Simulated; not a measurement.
# SnO: the cost of one run

Method: DFT PBE+D3(BJ), scalar-relativistic, plane waves, PAW.

7 further runs of the same task are left out: 7 set aside as unsound or not needed. Runs told in other sessions of the task aren't counted.

### 1 Starting point

Symmetry: Pmm2, No. 25, orthorhombic system. Conventional cell: a = 3.376 Å, b = 22.827 Å, c = 3.940 Å, α = 90.00°, β = 90.00°, γ = 90.00°. Sn (site symmetry m) has 3 O at 2.14 to 2.17 Å in its first shell of neighbours. O (site symmetry m) is surrounded by 3 Sn at 2.14 to 2.17 Å.

Coordinates:

```cif
data_structure
_symmetry_space_group_name_H-M 'Pmm2'
_symmetry_Int_Tables_number 25
_cell_length_a 3.3763
_cell_length_b 22.8268
_cell_length_c 3.9397
_cell_angle_alpha 90.000
_cell_angle_beta 90.000
_cell_angle_gamma 90.000
_cell_volume 303.63
loop_
_atom_site_label
_atom_site_type_symbol
_atom_site_symmetry_multiplicity
_atom_site_Wyckoff_symbol
_atom_site_fract_x
_atom_site_fract_y
_atom_site_fract_z
_atom_site_occupancy
Sn1 Sn 2 h 0.50000 0.58981 0.12895 1
Sn2 Sn 2 g 0.00000 0.70649 0.62895 1
O1 O 2 g 0.00000 0.61899 0.43105 1
O2 O 2 h 0.50000 0.67730 0.93105 1
```

This is the geometry of the first run shown, built on a cell relaxed beforehand with the same method.

### 2 What is varied

Atoms count from 1 in the order of the input.

The upper layer of a bilayer is slid over the lower one; relaxed at each slide: the heights of all atoms; the origin of the map has Sn6 above Sn1.

The axes are (1) slide of the upper layer along the first cell vector, from Sn6 above Sn1: 8 values from 0.000 to 0.875, periodic; (2) slide of the upper layer along the second cell vector, from Sn6 above Sn1: 8 values from 0.000 to 0.875, periodic.

Relaxed at each point: the heights of all atoms. Points are written as (first, second).

The two vectors of the plane (Å): (3.940, 0.000, 0.000); (0.000, 3.376, 0.000).

### 3 Grid point (0/8, 0/8) of the map's two axes

Input file input.yaml:

```yaml
crystal:
  lattice:
    - [3.9397257363, 0.0, 0.0]
    - [0.0, 3.3762903393, 0.0]
    - [0.0, 0.0, 22.826812096]
  atoms:
    - { symbol: Sn, position: [0.1289479772, 0.25, 0.3138154385] }
    - { symbol: Sn, position: [0.6289479772, 0.75, 0.1971365945] }
    - { symbol: O, position: [0.4310520228, 0.75, 0.2846288094] }
    - { symbol: O, position: [-0.0689479772, 0.25, 0.2263232236] }
    - { symbol: Sn, position: [-0.3710520228, -0.25, 0.6101076242] }
    - { symbol: Sn, position: [0.1289479772, 0.25, 0.4934287802] }
    - { symbol: O, position: [-0.0689479772, 0.25, 0.5809209951] }
    - { symbol: O, position: [-0.5689479772, -0.25, 0.5226154093] }
basis:
  ecutwfc: 420
kpoints:
  mp_grid: { grid: [7, 8, 1] }
hamiltonian:
  xc: pbe
  pseudopotentials: { kind: paw, paw: { folder: soft_1 } }
  dispersion: d3bj
scf:
  occupations: { method: gaussian, width: 0.05 }
output:
  forces: true
  eigenvalues: true
relax:
  adjacent_minimum: "off"
  f_tol: 0.003
  max_steps: 20
  constraints: [{ site: 1 }, { sites: [0, 2, 3, 4, 5, 6, 7], fix: xy }]
efield:
  axis: 3
  dipole_correction: true
  ramp_width: 0.04
```

The run is started by

```
dft run input.yaml --threads 2 --pin off --max-ram 6144MiB --backend cpu --events-out ev --progress --plain --runs-dir out
```

What time and memory should one allow on 2 threads of Intel Xeon 6975P-C (Granite Rapids), shared host?

About 44 s, with a peak of 0.66 GiB.
